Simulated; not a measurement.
# PrAl3Mo2: one candidate of a structure search, part 2 of 3

Aim: relax a trial structure of PrAl3Mo2 and see where it ends.

DFT PBE, scalar-relativistic, plane waves, PAW; 4f electrons in the core of a trivalent norm-conserving potential.

## Step 4: Spin check on a coarse mesh

Contents of input.yaml:

```yaml
crystal:
  lattice:
    - [2.0411402087, -6.2964577278, 0.0]
    - [2.0411402087, 6.2964577278, 0.0]
    - [0.0, 0.0, 4.3991148857]
  atoms:
    - { symbol: Pr, position: [0.0, 0.0, 0.0] }
    - { symbol: Al, position: [0.5, 0.5, 0.5] }
    - { symbol: Al, position: [0.3188562071, 0.6811437929, 0.0] }
    - { symbol: Al, position: [0.6811437929, 0.3188562071, 0.0] }
    - { symbol: Mo, position: [0.1868020899, 0.8131979101, 0.5], spin: 1.0 }
    - { symbol: Mo, position: [0.8131979101, 0.1868020899, 0.5], spin: 1.0 }
basis:
  ecutwfc: 660
kpoints:
  mp_grid: { grid: [4, 4, 4] }
hamiltonian:
  xc: pbe
  pseudopotentials:
    kind: paw
    paw: { Pr: "pseudopotentials/pbe/nc/lanthanide_3plus/Pr.nc.paw" }
scf:
  occupations: { method: gaussian, width: 0.1 }
  lower_state_search: "off"
output:
  forces: true
  stress: true
  eigenvalues: true
  populations: true
magnetization:
  spin_polarized: true
```

Started as:

```bash
> dft run input.yaml --threads 1 --pin off --max-ram 2560MiB --backend cpu --events-out ev --progress --plain --runs-dir out
```

What it wrote, shortened:

```text
[...]
SCF converged after 15 iterations
Magnetization: 0.0000 μB (24.0000 up, 24.0000 down)
Absolute magnetization: 0.0000 μB (∫|ρ↑−ρ↓|, with the PAW one-centre terms)
Spin contamination: 0.0000 ħ² per cell (⟨S²⟩ above its minimum at these occupations)
[...]
        0.000000      -0.003518       0.000000
        0.000000       0.000000       0.108649
  P = ⅓ Tr σ = 0.0087 GPa (0.087 kbar)
--- Band table (eV; the first three rows and the last of 42) ---
[...]
--- Löwdin populations: 6 sites ---
  site symbol       q [e]    m [muB]
     0     Pr     11.2659     0.0000
     1     Al      2.9412     0.0000
     2     Al      2.9775    -0.0000
     3     Al      2.9775    -0.0000
     4     Mo     13.8251     0.0000
     5     Mo     13.8251     0.0000
  spilling = 0.003908 (of n_electrons = 48.000000)
```

Wall time 55 s (1 thread of Arm Neoverse N1, shared host); peak memory 0.61 GiB.

By site:

```csv
atom,Löwdin electrons
Pr1,11.27
Al2,2.94
Al3,2.98
Al4,2.98
Mo5,13.82
Mo6,13.82
```

The Löwdin counts miss 0.19 of the 48 electrons, which the atomic orbitals do not span, so they are no charges.

The same cell is solved with trial moments on Mo. The largest site moment that stays is 0.00 μB and the cell's total 0.00 μB. The workflow keeps spin only above 0.25 μB on a site, so the next run goes without spin.

## Step 5: Full relaxation

The end of the coarse run is made exact in the group found at a tolerance of 0.06 Å and reduced to its primitive cell.

Contents of input.yaml:

```yaml
crystal:
  lattice:
    - [2.0411402087, -6.2964577278, 0.0]
    - [2.0411402087, 6.2964577278, 0.0]
    - [0.0, 0.0, 4.3991148857]
  atoms:
    - { symbol: Pr, position: [0.0, 0.0, 0.0] }
    - { symbol: Al, position: [0.5, 0.5, 0.5] }
    - { symbol: Al, position: [0.3188562071, 0.6811437929, 0.0] }
    - { symbol: Al, position: [0.6811437929, 0.3188562071, 0.0] }
    - { symbol: Mo, position: [0.1868020899, 0.8131979101, 0.5] }
    - { symbol: Mo, position: [0.8131979101, 0.1868020899, 0.5] }
basis:
  ecutwfc: 660
kpoints:
  mp_grid: { grid: [10, 10, 8] }
hamiltonian:
  xc: pbe
  pseudopotentials:
    kind: paw
    paw: { Pr: "pseudopotentials/pbe/nc/lanthanide_3plus/Pr.nc.paw" }
scf:
  occupations: { method: gaussian, width: 0.1 }
output:
  forces: true
  stress: true
  eigenvalues: true
  write_density: true
  write_potential: true
  elf: true
  volumetric_format: npy
relax:
  adjacent_minimum: "off"
  f_tol: 0.01
  max_steps: 80
  cell: { stress_tol: 0.05 }
```

Started as:

```bash
> dft run input.yaml --threads 1 --pin off --max-ram 2560MiB --backend cpu --events-out ev --progress --plain --runs-dir out
```

What it wrote:

```text
Warning: RAYON_NUM_THREADS=1 ignored (pool sized by the plan → 1); use --threads N
Pr: read from a norm-conserving record beside PAW files; such a site has no one-centre terms, and under a hybrid no exact exchange with its core (scaled_semilocal), whatever hamiltonian.pseudopotentials.frozen_core_exchange says
[... 10 set-up lines as earlier in the session ...]
Crystal: 6 atoms, lattice volume = 113.074 Å³
Basis set: ecut = 660 eV, 4357 PW (Γ), exchange–correlation on 120×120×80 points (8 copies of the dense FFT grid, shifted against one another)
Bands: 30, of which v1, the nominal top of the filled ones, is band 24 counted from 1 (23 counted from 0)
[... 1 set-up line as earlier in the session ...]
Space group: Cmmm (ITA 65), of the structure as read, at distance tolerance 4.8e-5 Å
k-points: 155 of 800
[... 6 set-up lines as earlier in the session ...]
Initial density: superposition of atomic densities (chi_scale 0.1, normalization cell, long waves kept (reshape's long-wave potential 0.01 eV rms))
[... 2 set-up lines as earlier in the session ...]
SCF iter   1: F=—  HF=-12539.042363 eV  |F-HF|=—  |Δ(HF+E_count)|=         —  Δρ=1.58e-1  dr2=1.07e2  ethr=3.10e-3  ⟨swp⟩=6.3  Hψ=19869  notcnv=0
preconditioner: auto → Kerker (q_TF=auto, 2.365 Å⁻¹)  [metal: Δε(μ)=0.004 eV  Ē_g=4.640 eV  σ=0.100 eV  W_gap=0.02  n_scr=26 (ndim 8)  ℏωp=17.1 eV  f_vac=0.000  D(μ)=5.87/eV (n_scr^D=50)]
SCF iter   2: F=—  HF=-12526.931044 eV  |F-HF|=—  |Δ(HF+E_count)|=    1.21e1  Δρ=3.23e-2  dr2=1.83e0  ethr=3.10e-3  ⟨swp⟩=4.4  Hψ=13301  notcnv=0  defer=86
SCF iter   3: F=—  HF=-12526.742687 eV  |F-HF|=—  |Δ(HF+E_count)|=   1.88e-1  Δρ=1.93e-2  dr2=7.61e-1  ethr=3.10e-3  ⟨swp⟩=1.9  Hψ=6099  notcnv=0  defer=77
SCF iter   4: F=—  HF=-12526.585443 eV  |F-HF|=—  |Δ(HF+E_count)|=   1.57e-1  Δρ=3.19e-3  dr2=2.74e-2  ethr=1.58e-3  ⟨swp⟩=2.5  Hψ=7296  notcnv=0  defer=109
SCF iter   5: F=—  HF=-12526.578046 eV  |F-HF|=—  |Δ(HF+E_count)|=   7.40e-3  Δρ=6.98e-4  dr2=7.96e-4  ethr=5.71e-5  ⟨swp⟩=2.1  Hψ=7117  notcnv=0  defer=103
SCF iter   6: F=—  HF=-12526.577812 eV  |F-HF|=—  |Δ(HF+E_count)|=   2.34e-4  Δρ=1.46e-4  dr2=2.77e-5  ethr=1.66e-6  ⟨swp⟩=2.0  Hψ=6528  notcnv=0  defer=103
SCF iter   7: F=—  HF=-12526.577833 eV  |F-HF|=—  |Δ(HF+E_count)|=   2.11e-5  Δρ=2.75e-5  dr2=1.50e-6  ethr=5.76e-8  ⟨swp⟩=2.1  Hψ=7990  notcnv=0  defer=103
SCF iter   8: F=-12526.577833 eV  HF=-12526.577833 eV  |F-HF|=4.35e-8  |Δ(HF+E_count)|=   2.86e-7  Δρ=6.88e-6  dr2=6.73e-8  ethr=2.08e-10  ⟨swp⟩=15.1  Hψ=39393  notcnv=0
SCF 1 converged in 8 iterations: F = -12526.577833 eV  dr2 = 6.73e-8
relax step   1: F+E_penalty+E_count = -12526.57783316 eV  Δ(F+E_penalty+E_count) = +0.000e0 eV  max|allowed force component| = 6.364e-2 eV/Å  Δτ_max = 0.0000 Å  P = +0.114 GPa  Ω = 113.074 Å³  (8 SCF iters, dr2 threshold 1.00e-7 eV, accepted)
Crystal: 6 atoms, lattice volume = 113.274 Å³
Basis set: ecut = 660 eV, 4377 PW (Γ), exchange–correlation on 120×120×80 points (8 copies of the dense FFT grid, shifted against one another)
[... 2 set-up lines as earlier in the session ...]
iter 1 solved again at ethr=1.63e-6 eV; its pass at ethr=3.10e-3 eV (dr2=7.82e-4 eV) is discarded
SCF iter   1: F=—  HF=-12526.579160 eV  |F-HF|=—  |Δ(HF+E_count)|=         —  Δρ=5.24e-4  dr2=7.78e-4  ethr=1.63e-6  ⟨swp⟩=3.0  Hψ=24045  notcnv=0
preconditioner: auto → Kerker (q_TF=auto, 2.365 Å⁻¹)  [metal: Δε(μ)=0.002 eV  Ē_g=7.070 eV  σ=0.100 eV  W_gap=0.01  n_scr=26 (ndim 8)  ℏωp=19.1 eV  f_vac=0.000  D(μ)=4.42/eV (n_scr^D=38)]
SCF iter   2: F=—  HF=-12526.579043 eV  |F-HF|=—  |Δ(HF+E_count)|=   1.18e-4  Δρ=3.11e-4  dr2=2.61e-4  ethr=1.62e-6  ⟨swp⟩=1.1  Hψ=4659  notcnv=0
SCF iter   3: F=—  HF=-12526.578995 eV  |F-HF|=—  |Δ(HF+E_count)|=   4.72e-5  Δρ=5.16e-5  dr2=7.49e-6  ethr=5.44e-7  ⟨swp⟩=2.0  Hψ=6266  notcnv=0
iter 4 did not close the SCF: its close was put off for the readings that it lacked (scf_convergence_deferred on its scf_iter line)
SCF iter   4: F=-12526.578992 eV  HF=-12526.578992 eV  |F-HF|=1.22e-7  |Δ(HF+E_count)|=   3.01e-6  Δρ=1.24e-5  dr2=2.26e-7  ethr=1.56e-8  ⟨swp⟩=2.0  Hψ=7867  notcnv=0
iter 5 did not close the SCF: its close was put off for the readings that it lacked (scf_convergence_deferred on its scf_iter line)
SCF iter   5: F=-12526.578992 eV  HF=-12526.578992 eV  |F-HF|=6.64e-9  |Δ(HF+E_count)|=   1.92e-8  Δρ=3.34e-6  dr2=1.44e-8  ethr=4.71e-10  ⟨swp⟩=2.3  Hψ=6682  notcnv=0
SCF iter   6: F=-12526.578992 eV  HF=-12526.578992 eV  |F-HF|=5.28e-10  |Δ(HF+E_count)|=   1.89e-9  Δρ=7.96e-7  dr2=8.93e-10  ethr=3.00e-11  ⟨swp⟩=5.5  Hψ=27190  notcnv=0
SCF 2 converged in 6 iterations: F = -12526.578992 eV  dr2 = 8.93e-10
relax step   2: F+E_penalty+E_count = -12526.57899231 eV  Δ(F+E_penalty+E_count) = -1.159e-3 eV  max|allowed force component| = 3.149e-2 eV/Å  Δτ_max = 0.0085 Å  P = -0.083 GPa  Ω = 113.274 Å³  energy of the carried Pulay correction = -1.973e-6 eV  (6 SCF iters, dr2 threshold 5.15e-7 eV, accepted)
Crystal: 6 atoms, lattice volume = 113.220 Å³
iter 1 solved again at ethr=3.59e-7 eV; its pass at ethr=3.10e-3 eV (dr2=1.72e-4 eV) is discarded
SCF iter   1: F=—  HF=-12526.579405 eV  |F-HF|=—  |Δ(HF+E_count)|=         —  Δρ=2.84e-4  dr2=1.36e-4  ethr=3.59e-7  ⟨swp⟩=3.0  Hψ=23607  notcnv=0
preconditioner: auto → Kerker (q_TF=auto, 2.365 Å⁻¹)  [metal: Δε(μ)=0.003 eV  Ē_g=7.073 eV  σ=0.100 eV  W_gap=0.01  n_scr=26 (ndim 8)  ℏωp=19.1 eV  f_vac=0.000  D(μ)=4.48/eV (n_scr^D=38)]
SCF iter   2: F=—  HF=-12526.579417 eV  |F-HF|=—  |Δ(HF+E_count)|=   1.22e-5  Δρ=1.62e-4  dr2=4.03e-5  ethr=2.84e-7  ⟨swp⟩=1.0  Hψ=4656  notcnv=0
SCF iter   3: F=—  HF=-12526.579410 eV  |F-HF|=—  |Δ(HF+E_count)|=   7.25e-6  Δρ=2.52e-5  dr2=1.55e-6  ethr=8.40e-8  ⟨swp⟩=2.3  Hψ=6978  notcnv=0
iter 4 did not close the SCF: its close was put off for the readings that it lacked (scf_convergence_deferred on its scf_iter line)
SCF iter   4: F=-12526.579410 eV  HF=-12526.579410 eV  |F-HF|=2.36e-8  |Δ(HF+E_count)|=   3.27e-7  Δρ=7.05e-6  dr2=5.77e-8  ethr=3.22e-9  ⟨swp⟩=2.2  Hψ=6793  notcnv=0
iter 5 did not close the SCF: its close was put off for the readings that it lacked (scf_convergence_deferred on its scf_iter line)
SCF iter   5: F=-12526.579410 eV  HF=-12526.579410 eV  |F-HF|=1.20e-10  |Δ(HF+E_count)|=   8.69e-9  Δρ=1.51e-6  dr2=1.80e-9  ethr=1.20e-10  ⟨swp⟩=2.0  Hψ=6942  notcnv=0
SCF iter   6: F=-12526.579410 eV  HF=-12526.579410 eV  |F-HF|=2.00e-11  |Δ(HF+E_count)|=  6.55e-11  Δρ=3.00e-7  dr2=9.79e-11  ethr=3.74e-12  ⟨swp⟩=4.7  Hψ=25610  notcnv=0
SCF 3 converged in 6 iterations: F = -12526.579410 eV  dr2 = 9.79e-11
relax step   3: F+E_penalty+E_count = -12526.57940981 eV  Δ(F+E_penalty+E_count) = -4.175e-4 eV  max|allowed force component| = 1.619e-2 eV/Å  Δτ_max = 0.0011 Å  P = +0.034 GPa  Ω = 113.220 Å³  energy of the carried Pulay correction = -1.440e-6 eV  (6 SCF iters, dr2 threshold 1.51e-7 eV, accepted)
[... 12 lines left out ...]
relax step   4: F+E_penalty+E_count = -12526.58044833 eV  Δ(F+E_penalty+E_count) = -1.039e-3 eV  max|allowed force component| = 1.258e-2 eV/Å  Δτ_max = 0.0032 Å  P = +0.082 GPa  Ω = 113.332 Å³  energy of the carried Pulay correction = -2.549e-6 eV  (6 SCF iters, dr2 threshold 5.00e-8 eV, accepted)
[... 12 lines left out ...]
relax step   5: F+E_penalty+E_count = -12526.58183754 eV  Δ(F+E_penalty+E_count) = -1.389e-3 eV  max|allowed force component| = 4.344e-2 eV/Å  Δτ_max = 0.0036 Å  P = +0.177 GPa  Ω = 113.628 Å³  energy of the carried Pulay correction = -5.468e-6 eV  (6 SCF iters, dr2 threshold 1.14e-7 eV, accepted)
[... 12 lines left out ...]
relax step   6: F+E_penalty+E_count = -12526.58216135 eV  Δ(F+E_penalty+E_count) = -3.238e-4 eV  max|allowed force component| = 1.234e-2 eV/Å  Δτ_max = 0.0025 Å  P = +0.056 GPa  Ω = 113.659 Å³  energy of the carried Pulay correction = -5.776e-6 eV  (6 SCF iters, dr2 threshold 2.27e-7 eV, accepted)
[... 11 lines left out ...]
relax step   7: F+E_penalty+E_count = -12526.58221546 eV  Δ(F+E_penalty+E_count) = -5.411e-5 eV  max|allowed force component| = 1.170e-2 eV/Å  Δτ_max = 0.0008 Å  P = -0.046 GPa  Ω = 113.773 Å³  energy of the carried Pulay correction = -6.891e-6 eV  (6 SCF iters, dr2 threshold 3.61e-8 eV, accepted)
[... 12 lines left out ...]
relax step   8: F+E_penalty+E_count = -12526.58222637 eV  Δ(F+E_penalty+E_count) = -1.091e-5 eV  max|allowed force component| = 2.566e-3 eV/Å  Δτ_max = 0.0007 Å  P = +0.013 GPa  Ω = 113.730 Å³  energy of the carried Pulay correction = -6.472e-6 eV  (6 SCF iters, accepted)
[... 1 set-up line as earlier in the session ...]
iter 1 solved again at ethr=1.39e-7 eV; its pass at ethr=3.10e-3 eV (dr2=6.68e-5 eV) is discarded
SCF iter   1: F=—  HF=-12526.582168 eV  |F-HF|=—  |Δ(HF+E_count)|=         —  Δρ=4.08e-5  dr2=2.86e-8  ethr=1.39e-7  ⟨swp⟩=3.0  Hψ=33018  notcnv=0
eigensolver tolerance schedule: the retry pair's looser diagonalisation over-reported the residual by 2337.27 of it (diagonalisation noise at 0.12 of the residual, at the tolerance the schedule requests for it); recorded, not acted on — ethr = c·dr2/N_el stays at c = 1.0e-1
SCF iter   2: F=—  HF=-12526.582223 eV  |F-HF|=—  |Δ(HF+E_count)|=   5.51e-5  Δρ=2.06e-5  dr2=7.36e-9  ethr=5.95e-11  ⟨swp⟩=3.0  Hψ=9663  notcnv=0
SCF iter   3: F=—  HF=-12526.582224 eV  |F-HF|=—  |Δ(HF+E_count)|=   1.87e-6  Δρ=3.17e-7  dr2=6.89e-11  ethr=1.53e-11  ⟨swp⟩=2.7  Hψ=7655  notcnv=0
iter 4 did not close the SCF: its close was put off for the readings that it lacked (scf_convergence_deferred on its scf_iter line)
SCF iter   4: F=-12526.582224 eV  HF=-12526.582224 eV  |F-HF|=1.82e-12  |Δ(HF+E_count)|=  1.47e-10  Δρ=9.85e-8  dr2=6.98e-12  ethr=1.00e-12  ⟨swp⟩=1.1  Hψ=4691  notcnv=0
iter 5 did not close the SCF: its close was put off for the readings that it lacked (scf_convergence_deferred on its scf_iter line)
SCF iter   5: F=-12526.582224 eV  HF=-12526.582224 eV  |F-HF|=1.82e-12  |Δ(HF+E_count)|=  1.82e-12  Δρ=2.76e-8  dr2=6.61e-13  ethr=1.00e-12  ⟨swp⟩=1.0  Hψ=4650  notcnv=0
iter 6 did not close the SCF: its close was put off for the readings that it lacked (scf_convergence_deferred on its scf_iter line)
SCF iter   6: F=-12526.582224 eV  HF=-12526.582224 eV  |F-HF|=1.82e-12  |Δ(HF+E_count)|=  1.82e-12  Δρ=3.59e-9  dr2=1.58e-14  ethr=1.00e-12  ⟨swp⟩=1.0  Hψ=4650  notcnv=0
iter 7 did not close the SCF: its close was put off for the readings that it lacked (scf_convergence_deferred on its scf_iter line)
SCF iter   7: F=-12526.582224 eV  HF=-12526.582224 eV  |F-HF|=1.82e-12  |Δ(HF+E_count)|=  1.82e-12  Δρ=1.02e-9  dr2=8.60e-16  ethr=1.00e-12  ⟨swp⟩=1.0  Hψ=4650  notcnv=0
SCF iter   8: F=-12526.582224 eV  HF=-12526.582224 eV  |F-HF|=0.00e0  |Δ(HF+E_count)|=  3.64e-12  Δρ=4.97e-10  dr2=3.69e-16  ethr=1.00e-12  ⟨swp⟩=2.9  Hψ=13723  notcnv=0
SCF 9 converged in 8 iterations: F = -12526.582224 eV  dr2 = 3.69e-16
relax step   9: F+E_penalty+E_count = -12526.58222447 eV  Δ(F+E_penalty+E_count) = +1.892e-6 eV  max|allowed force component| = 2.565e-3 eV/Å  Δτ_max = 0.0000 Å  P = +0.013 GPa  Ω = 113.730 Å³  stress off target by 1.85e-2 GPa  SCF on the basis re-selected at this cell (its energy is not comparable with the rows above)  (8 SCF iters)
basis re-selected at this cell: Δ(F+E_penalty+E_count) = +1.892e-6 eV, ΔP = +0.000 GPa vs the last step (what re-selecting the basis moved, of the pressure what is left beyond the Pulay correction that the steps carried, after the strain that the cell walked since its last selection, with what the two solves' SCF thresholds leave and, on support functions, any second-order correction that the steps lacked; it is no measure of the basis error at this ecutwfc). This SCF's stress stands 1.85e-2 GPa from its target on what of the cell is left free (relax.cell.stress_tol is 5.00e-2 GPa) and its largest allowed force component is 2.56e-3 eV/Å (relax.f_tol is 1.00e-2 eV/Å): within both
SCF converged after 8 iterations
Free energy (F): -12526.582224 eV
Harris-Foulkes:  -12526.582224 eV  (|F-HF|=0.00e0)
Internal energy: -12526.562768 eV  (E = F + TS)
E sigma→0 (E₀):  -12526.572496 eV
Entropy (-TS):   -0.019457 eV (-3.243 meV/atom)
Fermi energy:    12.224537 eV
--- Per-component energies (eV) ---
  E_band       = -310.677075
  E_kinetic    = 1186.389303
  E_local      = -3301.803164  (includes V_loc(G=0)·N_el)
  E_nonlocal   = 383.232891
  E_hartree    = 1220.252732
  E_xc         = -719.074606
  E_vxc        = -718.706583  (∫ρ·V_xc dr)
  E_paw        = -7805.663107  (= ΣΔE_a)
  E_vpaw       = -300.294979  (= ΣTr[D̂ρ^β])
  E_aug_tail   = -0.000007  (compensation charges beyond the density's cutoff)
  E_ewald      = -3489.896810
  E_smearing   = -0.019457  (= −TS)
  E_closure    = -0.000000  (closes the sum)
  Σ components = -12526.582224   (vs F -12526.582224, Δ=0.00e0)
--- Forces (eV/Å), atoms counted from 1 ---
  atom   1  Pr    -0.00000000     0.00000000     0.00000000
  atom   2  Al     0.00000000     0.00000000     0.00000000
  atom   3  Al    -0.00000000     0.00000067     0.00000000
  atom   4  Al     0.00000000    -0.00000067     0.00000000
  atom   5  Mo    -0.00000000     0.00256488     0.00000000
  atom   6  Mo     0.00000000    -0.00256488     0.00000000
  max |Σ_I F_I| component: 1.39e-17 eV/Å
--- Stress (GPa, compression-positive) ---
        0.015638       0.000000      -0.000000
        0.000000       0.018501      -0.000000
       -0.000000      -0.000000       0.004787
  P = ⅓ Tr σ = 0.0130 GPa (0.130 kbar)
--- Band table (eV; the first three rows and the last of 155) ---
  k-point 0: bands = ["-48.4425", "-48.2172", "-22.9287", "-22.8766", "-22.6498", "-22.5681", "-22.3635", "-22.1605", "-21.9934", "-5.1857", "-5.0300", "-4.8952", "3.7223", "6.5577", "7.6488", "10.1354", "10.2252", "10.2916", "10.4226", "10.5419", "10.5704", "10.9480", "11.6939", "11.9412", "12.3616", "12.8915", "13.0549", "14.0727", "15.1264", "15.3547"]
  k-point 1: bands = ["-48.4425", "-48.2171", "-22.9264", "-22.8766", "-22.6554", "-22.5651", "-22.3642", "-22.1603", "-21.9934", "-5.1834", "-5.0577", "-4.8932", "3.8576", "6.6543", "7.7303", "9.8315", "10.1569", "10.3013", "10.3164", "10.3465", "10.4936", "10.9955", "11.7542", "12.2405", "12.4487", "12.6022", "13.0662", "14.2321", "15.1647", "15.1690"]
  k-point 2: bands = ["-48.4424", "-48.2171", "-22.9207", "-22.8764", "-22.6675", "-22.5591", "-22.3659", "-22.1601", "-21.9933", "-5.1778", "-5.1233", "-4.8884", "4.2342", "6.8438", "7.9651", "9.2989", "9.7244", "10.0184", "10.1391", "10.3075", "10.4453", "11.1073", "12.0047", "12.0765", "12.1483", "12.9633", "13.3993", "14.1062", "14.5544", "15.0381"]
  k-point 154: bands = ["-48.4424", "-48.2171", "-22.9042", "-22.8763", "-22.6814", "-22.5757", "-22.3538", "-22.1612", "-21.9932", "-5.2099", "-5.1739", "-4.8819", "5.4157", "7.2015", "7.4223", "7.5279", "9.3292", "9.4760", "10.0470", "10.8886", "11.1305", "11.1762", "12.0972", "12.3394", "12.8843", "12.9428", "13.0738", "13.9028", "14.5953", "15.3374"]
--- Relaxed structure (8 steps of the walk, 8 accepted, 1 SCFs on fresh bases) ---
  F+E_penalty+E_count = -12526.58222447 eV   max|allowed force component| = 2.565e-3 eV/Å   (the final SCF, on the basis selected at the relaxed cell)
  cell:  # Å, volume = 113.7302 Å³
    - [1.983226426415671, -6.41604501289602, -1.350552441589574e-33]
    - [1.983226426415671, 6.41604501289602, 8.016675643138925e-33]
    - [6.438898348995226e-33, 3.272277388867206e-33, 4.468956848320019]
  atoms:
    - { symbol: Pr, position: [-5.7397466922742104e-21, 5.739746692273866e-21, 0.0] }
    - { symbol: Al, position: [0.5, 0.5, 0.5] }
    - { symbol: Al, position: [0.31918068043442993, 0.6808193195655701, 2.980753668568999e-34] }
    - { symbol: Al, position: [0.6808193195655701, 0.31918068043442993, -2.9807536685690015e-34] }
    - { symbol: Mo, position: [0.18701195354422212, 0.8129880464557779, 0.5] }
    - { symbol: Mo, position: [0.8129880464557779, 0.18701195354422212, 0.5] }
```

It took 16 min on 1 thread of Arm Neoverse N1, shared host; peak memory 1 GiB.

Step by step:

```
step  energy from step 1 (eV/cell)  largest force component (eV/Å)  pressure (GPa)  volume (Å³)
   1                        0.0000                          0.0636            0.11       113.07
   2                       -0.0012                          0.0315           -0.08       113.27
   3                       -0.0016                          0.0162            0.03       113.22
   4                       -0.0026                          0.0126            0.08       113.33
   5                       -0.0040                          0.0434            0.18       113.63
   6                       -0.0043                          0.0123            0.06       113.66
   7                       -0.0044                          0.0117           -0.05       113.77
   8                       -0.0044                          0.0026            0.01       113.73
   9                       -0.0044                          0.0026            0.01       113.73
```

Step 1 is the start. Step 9 repeats the geometry before it on a plane-wave basis chosen anew for that cell, so its energy need not be comparable with the rows above.

Lengths and angles in the start's conventional setting:

|  | before | after | change |
| --- | --- | --- | --- |
| a (Å) | 4.082 | 3.966 | -2.8 % |
| b (Å) | 12.593 | 12.832 | +1.9 % |
| c (Å) | 4.399 | 4.469 | +1.6 % |
| volume (Å³/atom) | 18.85 | 18.96 | +0.6 % |
| shortest distance (Å) | 2.588 | 2.559 | -1.2 % |
| space group (0.01 Å) | Cmmm | Cmmm | same |

The run keeps the 8 symmetry operations of the start, so it could not have lowered the symmetry.

The maps below are laid out on this run's own conventional cell (a, b, c = 3.966, 12.832, 4.469 Å).

Density in a lattice plane of the grid's cell (edges 12.83 and 4.47 Å, at 0.000 of the third edge), which holds Pr and Al and Mo.

Ten even steps from ' ' (0.06 e/Å³) to '@' (6.49 e/Å³):
```
::..                                          ..
        ::::                          ::::      
      ::@@@@::                      ::@@@@::    
        ::::                          ::::      
::..                                          ..
  ::                                          ::
```
Columns run along the first of these edges and rows up along the second, over one cell in 24 and 6 even steps from the bottom left corner. Atoms in the plane (fractional): Pr at (0.00, 0.00), Al at (0.50, 0.50), Al at (0.68, 0.00), Al at (0.32, 0.00), Mo at (0.81, 0.50), Mo at (0.19, 0.50).

ELF in the same plane.

Values, 6 rows by 12 columns:
```
0.83 0.27 0.32 0.50 0.35 0.68 0.54 0.68 0.35 0.50 0.32 0.27
0.13 0.24 0.60 0.25 0.43 0.58 0.45 0.58 0.43 0.25 0.60 0.24
0.48 0.20 0.51 0.45 0.28 0.40 0.39 0.40 0.28 0.45 0.51 0.20
0.13 0.24 0.60 0.25 0.43 0.58 0.45 0.58 0.43 0.25 0.60 0.24
0.83 0.27 0.32 0.50 0.35 0.68 0.54 0.68 0.35 0.50 0.32 0.27
0.05 0.54 0.38 0.35 0.14 0.70 0.27 0.70 0.14 0.35 0.38 0.54
```
Columns run along the first of these edges and rows up along the second, over one cell in 12 and 6 even steps from the bottom left corner. Atoms in the plane (fractional): Pr at (0.00, 0.00), Al at (0.50, 0.50), Al at (0.68, 0.00), Al at (0.32, 0.00), Mo at (0.81, 0.50), Mo at (0.19, 0.50).

Both are smooth fields of the valence electrons: close to the nuclei they are not physical.

Outside the cores ELF peaks at 0.77 beside Al, off the lines to its neighbours, 1.0 Å from Al; 0.75 on the Al–Al line, 1.0 Å from Al.

(Continued in part 3 of 3.)
